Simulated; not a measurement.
# ZrH2 (fluorite): exact exchange against the cheap answer, part 3 of 4

How far do hybrid functionals move ZrH2 (fluorite) from its cheap description, and at what price? The cell was built by placing the elements on the sites of a structure type; the runs don't test whether it is the stable form.

DFT at several levels, plane waves, PAW. Earlier steps stand in the parts before.

### 4 HSE06 form (screening 0.3 Å⁻¹)

input.yaml reads:

```yaml
crystal:
  lattice:
    - [0.0, 2.4044520248, 2.4044520248]
    - [2.4044520248, 0.0, 2.4044520248]
    - [2.4044520248, 2.4044520248, 0.0]
  atoms:
    - { symbol: Zr, position: [0.0, 0.0, 0.0] }
    - { symbol: H, position: [0.25, 0.25, 0.25] }
    - { symbol: H, position: [0.75, 0.75, 0.75] }
basis:
  ecutwfc: 420
  ecutrho_ratio: 4
kpoints:
  mp_grid: { grid: [6, 6, 6] }
hamiltonian:
  xc: { preset: hse06, exx: { coeff: 0.25, omega: 0.3 } }
scf:
  occupations: { method: gaussian, width: 0.05 }
  n_extra_bands: 10
output:
  forces: true
  stress: true
  eigenvalues: true
  populations: true
  dos: { projected: true, de: 0.02 }
  write_density: true
  write_potential: true
  elf: true
  volumetric_format: npy
```

Started as:

```bash
$ dft run input.yaml --threads 4 --pin off --max-ram 6144MiB --backend cpu --events-out ev --progress --plain --runs-dir out
```

Standard output:

```text
Warning: output.stress: scf.convergence.dr2_threshold = 1e-7 eV (the SCF's general default) is looser than the 3e-10 eV advised for a printed stress (1e-10 eV for each atom of the cell: 3). What an SCF threshold leaves in a stress goes as its square root, and in the free energy as the threshold itself, and one threshold admits the most on a small cell: of the crystals measured, under no hybrid functional and no lock of the moments, on runs that ended without the residual-converged pass, on stresses that held no estimate of that error, the worst erred by over 100 MPa in a component at 1e-7 eV an atom and by under 5 at 1e-10. Set scf.convergence.dr2_threshold to 3e-10 eV or tighter. The threshold is an SCF's pass mark: one that does not reach it within its budget of iterations ends unconverged, or closes short of it on a stop that the run arms, and scf.convergence.dr2_threshold's page says what that costs each kind of run
Warning: output.stress: scf.exx.energy_threshold = 1e-6 eV is looser than the 3e-8 eV advised for a stress under a hybrid functional (1e-8 eV for each atom of the cell: 3). Every SCF of the exchange loop can meet its threshold on dr2 while the loop round them stops early: no threshold on dr2 bounds what that leaves in the stress. Set scf.exx.energy_threshold to 3e-8 eV or tighter. The threshold is the loop's pass mark: a loop that does not reach it within its budget of cycles ends unconverged, and scf.exx.energy_threshold's page has the law
Warning: RAYON_NUM_THREADS=4 ignored (pool sized by the plan → 4); use --threads N
scf.n_extra_bands = 10 over 7 filled bands (N_el = 14.0): the run solves 17 bands
Engine: dft, x86_64-unknown-linux-gnu
Pseudopotentials: kind: paw
Pseudopotential: Zr, paw, valence charge 12, recommended cutoff 420 eV (normal), Zr.paw
Pseudopotential: H, paw, valence charge 1, recommended cutoff 420 eV (normal), H.paw
Functional definition: unnamed
  parameter a_1 = 0.25
  parameter omega_1 = 0.3/angstrom
  exchange = pbe_x + (-a_1)*pbe_x_sr(omega_1) + a_1*exact_x_sr(omega_1)
  correlation = pbe_c
Crystal: 3 atoms, lattice volume = 27.802 Å³
Basis set: ecut = 420 eV, 537 PW (Γ), exchange–correlation on 48×48×48 points (8 copies of the dense FFT grid, shifted against one another)
Bands: 17, of which v1, the nominal top of the filled ones, is band 7 counted from 1 (6 counted from 0)
Symmetry: 48 space group operations
Space group: Fm-3m (ITA 225), of the structure as read, at distance tolerance 3.0e-5 Å
k-points: 16 of 216
Non-local potential: Zr, projectors of the file, l = 0: 3, l = 1: 2, l = 2: 2, l = 3: 2
Non-local potential: H, projectors of the file, l = 0: 2, l = 1: 1
PAW form: soft (Blöchl's): semilocal exchange-correlation on the pseudo side does not see the compensation charge
PAW frozen core: Zr, regenerated for the run's functional, and the local potential with it (the file was generated under x = pbe(κ = 0.804, μ = 0.2195149727645171), c = pbe(β = 0.06672455060314922))
PAW one-centre angular grid: Zr, 590 points (default); XC on 64 Gauss nodes
PAW one-centre angular grid: H, 110 points (default); XC on 64 Gauss nodes
Initial density: superposition of atomic densities (neutral atoms: chi_scale 0, normalization atom), corrected by the library's trained network
Initial wavefunctions: pseudopotential atomic-orbital guess
Functional: x = pbe(κ = 0.804, μ = 0.2195149727645171), c = pbe(β = 0.06672455060314922), warm-up for x = pbe(κ = 0.804, μ = 0.2195149727645171) + 0.25 (exact − pbe) at short range (hse, ω = 0.3 Å⁻¹), c = pbe(β = 0.06672455060314922)
SCF iter   1: F=—  HF=-4217.286141 eV  |F-HF|=—  |Δ(HF+E_count)|=         —  Δρ=2.73e-3  dr2=1.94e-3  ethr=1.77e-3  ⟨swp⟩=8.5  Hψ=1271  notcnv=0
preconditioner: auto → none  [metal: Δε(μ)=0.016 eV  Ē_g=13.621 eV  σ=0.050 eV  W_gap=0.18  n_scr=8 (ndim 8)  ℏωp=17.3 eV  f_vac=0.000  D(μ)=3.26/eV (n_scr^D=58)  sad-step TF]
SCF iter   2: F=—  HF=-4217.286522 eV  |F-HF|=—  |Δ(HF+E_count)|=   3.81e-4  Δρ=1.70e-3  dr2=8.61e-4  ethr=1.39e-5  ⟨swp⟩=3.0  Hψ=475  notcnv=0  defer=6
iter 3 solved again at ethr=3.97e-8 eV; its pass at ethr=6.15e-6 eV (dr2=5.56e-6 eV) is discarded
SCF iter   3: F=—  HF=-4217.286562 eV  |F-HF|=—  |Δ(HF+E_count)|=   3.98e-5  Δρ=2.08e-4  dr2=6.38e-6  ethr=3.97e-8  ⟨swp⟩=3.1  Hψ=894  notcnv=0
SCF iter   4: F=—  HF=-4217.286567 eV  |F-HF|=—  |Δ(HF+E_count)|=   5.75e-6  Δρ=5.58e-5  dr2=1.12e-6  ethr=3.97e-8  ⟨swp⟩=2.6  Hψ=401  notcnv=0
SCF iter   5: F=—  HF=-4217.286567 eV  |F-HF|=—  |Δ(HF+E_count)|=   4.60e-7  Δρ=1.09e-5  dr2=1.44e-8  ethr=7.98e-9  ⟨swp⟩=2.6  Hψ=406  notcnv=0
SCF iter   6: F=-4217.286567 eV  HF=-4217.286567 eV  |F-HF|=3.96e-10  |Δ(HF+E_count)|=  2.64e-11  Δρ=2.19e-6  dr2=4.43e-10  ethr=1.03e-10  ⟨swp⟩=3.0  Hψ=477  notcnv=0
SCF 1 converged in 6 iterations: F = -4217.286567 eV  dr2 = 4.43e-10
Initial density: handed on by an earlier stage of this run
Initial wavefunctions: those handed on with the density
Functional: x = pbe(κ = 0.804, μ = 0.2195149727645171) + 0.25 (exact − pbe) at short range (hse, ω = 0.3 Å⁻¹), c = pbe(β = 0.06672455060314922)
Exchange kernel: α = 0.2500, screened, ω = 0.3000 Å⁻¹, Wigner–Seitz truncation, v(0) = 502.6386 eV·Å³, q-mesh 6×6×6, nearest image of the exchange supercell L = 20.40 Å, pair-density grid 15×15×15, without the augmentation charges, whose exchange is taken in its separable form by FFT convolution over the k-point mesh (sized by the pseudopotential files, 20×20×20 at the most), smooth part of the exact exchange by density-matrix convolution
Frozen-core exchange: fock
iter 1 solved again at ethr=1.46e-4 eV; its pass at ethr=1.00e-1 eV (dr2=2.04e-2 eV) is discarded
SCF iter   1: F=—  HF=-4219.743769 eV  |F-HF|=—  |Δ(HF+E_count)|=         —  Δρ=6.93e-3  dr2=2.29e-2  ethr=1.46e-4  ⟨swp⟩=3.4  Hψ=1128  notcnv=0
preconditioner: auto → none  [metal: Δε(μ)=0.027 eV  Ē_g=14.880 eV  σ=0.050 eV  W_gap=0.29  n_scr=8 (ndim 8)  ℏωp=17.3 eV  f_vac=0.000  D(μ)=3.11/eV (n_scr^D=50)]
SCF iter   2: F=—  HF=-4219.734392 eV  |F-HF|=—  |Δ(HF+E_count)|=   9.38e-3  Δρ=1.67e-3  dr2=8.02e-4  ethr=1.46e-4  ⟨swp⟩=2.9  Hψ=575  notcnv=0
SCF iter   3: F=—  HF=-4219.736952 eV  |F-HF|=—  |Δ(HF+E_count)|=   2.56e-3  Δρ=1.12e-3  dr2=2.44e-4  ethr=2.99e-6  ⟨swp⟩=3.0  Hψ=481  notcnv=0
SCF iter   4: F=—  HF=-4219.736885 eV  |F-HF|=—  |Δ(HF+E_count)|=   6.73e-5  Δρ=4.58e-4  dr2=3.25e-5  ethr=1.60e-6  ⟨swp⟩=2.1  Hψ=390  notcnv=0
SCF iter   5: F=-4219.736933 eV  HF=-4219.736933 eV  |F-HF|=3.26e-7  |Δ(HF+E_count)|=   4.84e-5  Δρ=1.24e-4  dr2=2.26e-6  ethr=1.50e-7  ⟨swp⟩=2.1  Hψ=402  notcnv=0
SCF 2 stopped early in 5 iterations: F = -4219.736933 eV  dr2 = 2.26e-6
hybrid outer 1: dexx = +2.974e-3 eV, tail = 7.45e-6 eV
Exchange kernel: α = 0.2500, screened, ω = 0.3000 Å⁻¹, Wigner–Seitz truncation, v(0) = 502.6386 eV·Å³, q-mesh 6×6×6, nearest image of the exchange supercell L = 20.40 Å, pair-density grid 15×15×15, without the augmentation charges, whose exchange is taken in its separable form by FFT convolution over the k-point mesh (sized by the pseudopotential files, 20×20×20 at the most), smooth part of the exact exchange by density-matrix convolution
Frozen-core exchange: fock
SCF iter   1: F=—  HF=-4219.736917 eV  |F-HF|=—  |Δ(HF+E_count)|=         —  Δρ=6.98e-5  dr2=4.83e-7  ethr=2.66e-7  ⟨swp⟩=5.1  Hψ=803  notcnv=0
preconditioner: auto → none  [metal: Δε(μ)=0.043 eV  Ē_g=14.843 eV  σ=0.050 eV  W_gap=0.46  n_scr=8 (ndim 8)  ℏωp=17.3 eV  f_vac=0.000  D(μ)=2.77/eV (n_scr^D=26)]
SCF iter   2: F=—  HF=-4219.736917 eV  |F-HF|=—  |Δ(HF+E_count)|=   5.00e-8  Δρ=3.30e-5  dr2=1.51e-7  ethr=2.98e-9  ⟨swp⟩=2.5  Hψ=397  notcnv=0
SCF iter   3: F=-4219.736917 eV  HF=-4219.736917 eV  |F-HF|=7.37e-10  |Δ(HF+E_count)|=   2.56e-7  Δρ=8.11e-6  dr2=9.79e-9  ethr=6.25e-10  ⟨swp⟩=2.4  Hψ=402  notcnv=0  defer=1
SCF 3 converged in 3 iterations: F = -4219.736917 eV  dr2 = 9.79e-9
  Residual-converged pass: ⟨swp⟩=3.0  Hψ=501  notcnv=0  max |occ|·‖R‖ = 1.7e-6 eV (tolerance 2.4e-6 eV)  dr2=9.85e-9  dr2_onsite=5.43e-10  max |Δocc| = 2.6e-10
hybrid outer 2: dexx = +3.589e-7 eV, tail = 2.21e-8 eV, Δε = 1.18e-3 eV (about 8.00e-5 eV left of the loop's levels)
hybrid SCF converged: 2 outer / 8 inner (+6 warm-up), last move |dexx| = 3.59e-7 eV, tail = 2.21e-8 eV
Stability not checked: this state was not tested for a lower state beside it, because the functional holds exact exchange (a hybrid, or Hartree-Fock), whose exchange loop this test does not read (fock_operator; see scf.lower_state_search)
Free energy (F): -4219.736917 eV
Frozen-core exchange: fock
Harris-Foulkes:  -4219.736917 eV  (|F-HF|=7.37e-10)
Internal energy: -4219.733467 eV  (E = F + TS)
E sigma→0 (E₀):  -4219.735192 eV
Entropy (-TS):   -0.003450 eV (-1.150 meV/atom)
Fermi energy:    13.034176 eV
--- Per-component energies (eV) ---
  E_band       = -132.762756
  E_kinetic    = 361.751954
  E_local      = -664.140459  (includes V_loc(G=0)·N_el)
  E_nonlocal   = 80.641461
  E_hartree    = 203.433098
  E_xc         = -148.004791
  E_vxc        = -174.739027  (∫ρ·V_xc dr)
  E_exx        = -32.724634  (= α·E_x^exact, valence–valence)
  E_paw        = -2957.199029  (= ΣΔE_a)
  E_vpaw       = -77.691187  (= ΣTr[D̂ρ^β])
  E_aug_tail   = -0.002646  (compensation charges beyond the density's cutoff)
  E_ewald      = -1063.095108
  E_core_change = -0.393314  (= ΣΔE_core)
  E_smearing   = -0.003450  (= −TS)
  E_closure    = 0.000001  (closes the sum)
  Σ components = -4219.736917   (vs F -4219.736917, Δ=0.00e0)
--- Forces (eV/Å), atoms counted from 1 ---
  atom   1  Zr    -0.00000000     0.00000000    -0.00000000
  atom   2  H      0.00000000    -0.00000000    -0.00000000
  atom   3  H      0.00000000    -0.00000000    -0.00000000
  max |Σ_I F_I| component: 2.89e-19 eV/Å
--- Stress (GPa, compression-positive) ---
       -2.528937       0.000000      -0.000000
       -0.000000      -2.528937       0.000000
       -0.000000      -0.000000      -2.528937
  P = ⅓ Tr σ = -2.5289 GPa (-25.289 kbar)
--- Band table (eV; the first three rows and the last of 16) ---
  k-point 0: bands = ["-39.9568", "-16.3088", "-16.3088", "-16.3088", "1.9351", "11.0088", "12.7475", "12.7475", "12.7475", "15.4914", "15.4914", "24.2718", "25.6410", "25.6410", "25.6410", "34.7158", "34.7158"]
  k-point 1: bands = ["-39.9343", "-16.5080", "-16.3301", "-16.3301", "2.6515", "8.7767", "13.0562", "13.0562", "15.2347", "15.2347", "15.7713", "21.7065", "27.1030", "27.1030", "27.3542", "31.3572", "31.3572"]
  k-point 2: bands = ["-39.8889", "-16.8877", "-16.3721", "-16.3721", "4.0257", "7.3916", "13.0123", "13.0123", "15.9708", "15.9708", "17.7878", "21.2400", "23.7913", "27.0096", "27.0096", "30.3940", "30.3940"]
  k-point 15: bands = ["-39.8363", "-16.9242", "-16.6721", "-16.5533", "5.8656", "6.8500", "9.8691", "14.8698", "17.3143", "17.9793", "19.2774", "19.8673", "23.0179", "24.6238", "27.8804", "29.7153", "32.8359"]
--- Löwdin populations: 3 sites ---
  site symbol       q [e]
     0     Zr     11.5556
     1      H      1.1859
     2      H      1.1859
  spilling = 0.005190 (of n_electrons = 14.000000)
```

It took 6 s on 4 threads of Intel Xeon Platinum 8488C (Sapphire Rapids), shared host; peak memory 0.94 GiB.

Read off: volume 9.267 Å³/atom, pressure -2.53 GPa, no gap.

States per cell in windows of 1 eV (zero at the Fermi level), total and by projection:

| from | to | total | Zr 4d | H 1s |
| --- | --- | --- | --- | --- |
| -7 | -6 | 1.33 | 0.44 | 0.81 |
| -6 | -5 | 0.56 | 0.19 | 0.34 |
| -5 | -4 | 0.09 | 0.04 | 0.05 |
| -4 | -3 | 0.12 | 0.09 | 0.02 |
| -3 | -2 | 0.63 | 0.58 | 0.02 |
| -2 | -1 | 0.65 | 0.60 | 0.01 |
| -1 | 0 | 0.56 | 0.53 | 0.00 |
| 0 | 1 | 1.07 | 1.04 | 0.00 |
| 1 | 2 | 1.13 | 1.04 | 0.02 |
| 2 | 3 | 1.02 | 0.95 | 0.03 |
| 3 | 4 | 1.50 | 1.33 | 0.09 |
| 4 | 5 | 1.46 | 1.13 | 0.14 |
| 5 | 6 | 0.35 | 0.14 | 0.10 |

Below -7 eV the file holds 1.9 more states, down to its end at -10 eV.

The projection uses the shells of the potentials' files: it has no valence p orbitals on Zr, so such weight is missing from the shares.

The maps below are laid out on this run's own conventional cell (a, b, c = 4.809, 4.809, 4.809 Å).

Density in a lattice plane of the grid's cell (edges 4.81 and 4.81 Å, at 0.250 of the third edge), which holds H.

Ten even steps from ' ' (0.17 e/Å³) to '@' (1.55 e/Å³):
```
                                                
                                                
        ..::::::..              ..::::::..      
      ..--++**++--..          ..--++**++--..    
      ..--##@@##--..          ..--##@@##--..    
      ..--++**++--..          ..--++**++--..    
        ..::::::..              ..::::::..      
                                                
                                                
                                                
                                                
                                                
        ..::::::..              ..::::::..      
      ..--++**++--..          ..--++**++--..    
      ..--##@@##--..          ..--##@@##--..    
      ..--++**++--..          ..--++**++--..    
        ..::::::..              ..::::::..      
                                                
                                                
                                                
```
Columns run along the first of these edges and rows up along the second, over one cell in 24 and 20 even steps from the bottom left corner. Atoms in the plane (fractional): H at (0.25, 0.25), H at (0.75, 0.75), H at (0.25, 0.75), H at (0.75, 0.25).

ELF in the same plane.

Ten even steps from '0' (0.13) to '9' (1.00):
```
000001210000000001210000
000135653100000135653100
001478987410001478987410
013799999731013799999731
014799999741014799999741
013799999731013799999731
001478987410001478987410
000135653100000135653100
000001210000000001210000
000000000000000000000000
000001210000000001210000
000135653100000135653100
001478987410001478987410
013799999731013799999731
014799999741014799999741
013799999731013799999731
001478987410001478987410
000135653100000135653100
000001210000000001210000
000000000000000000000000
```
Columns run along the first of these edges and rows up along the second, over one cell in 24 and 20 even steps from the bottom left corner. Atoms in the plane (fractional): H at (0.25, 0.25), H at (0.75, 0.75), H at (0.25, 0.75), H at (0.75, 0.25).

Both are smooth fields of the valence electrons: close to the nuclei they are not physical.

Outside the cores ELF peaks at 1.00 at H.

ELF in the plane through atom 1 (Zr) and two of its nearest H neighbours, 7.2 Å on a side, that atom in the middle and its first bond to the right.

Values, 10 rows by 13 columns:
```
0.98 0.83 0.31 0.36 0.41 0.32 0.66 0.98 0.76 0.28 0.76 0.64 0.50
0.13 0.53 0.54 0.15 0.44 0.53 0.23 0.29 0.35 0.19 0.16 0.16 0.29
0.59 0.33 0.60 0.35 0.83 1.00 0.78 0.36 0.43 0.41 0.41 0.94 1.00
0.23 0.72 0.55 0.12 0.36 0.34 0.14 0.14 0.27 0.34 0.23 0.39 0.66
0.31 0.32 0.89 0.92 0.18 0.74 0.66 0.75 0.19 0.93 0.91 0.38 0.34
0.34 0.38 0.91 0.93 0.19 0.75 0.66 0.74 0.18 0.92 0.89 0.32 0.31
0.66 0.39 0.23 0.34 0.27 0.14 0.14 0.34 0.36 0.12 0.55 0.72 0.23
1.00 0.94 0.41 0.41 0.43 0.36 0.78 1.00 0.83 0.35 0.60 0.33 0.59
0.29 0.16 0.16 0.19 0.35 0.29 0.23 0.53 0.44 0.15 0.54 0.53 0.13
0.50 0.64 0.76 0.28 0.76 0.98 0.66 0.32 0.41 0.36 0.31 0.83 0.98
```
Atoms in the plane (Å from the middle): H (2.1, 0.0), H (3.5, 2.0), H (-0.7, 2.0), Zr (2.8, -2.0), H (0.7, -2.0), H (-3.5, -2.0), Zr (0.0, 0.0), H (-2.1, 0.0), Zr (-2.8, 2.0).

[end of part 3 of 4]
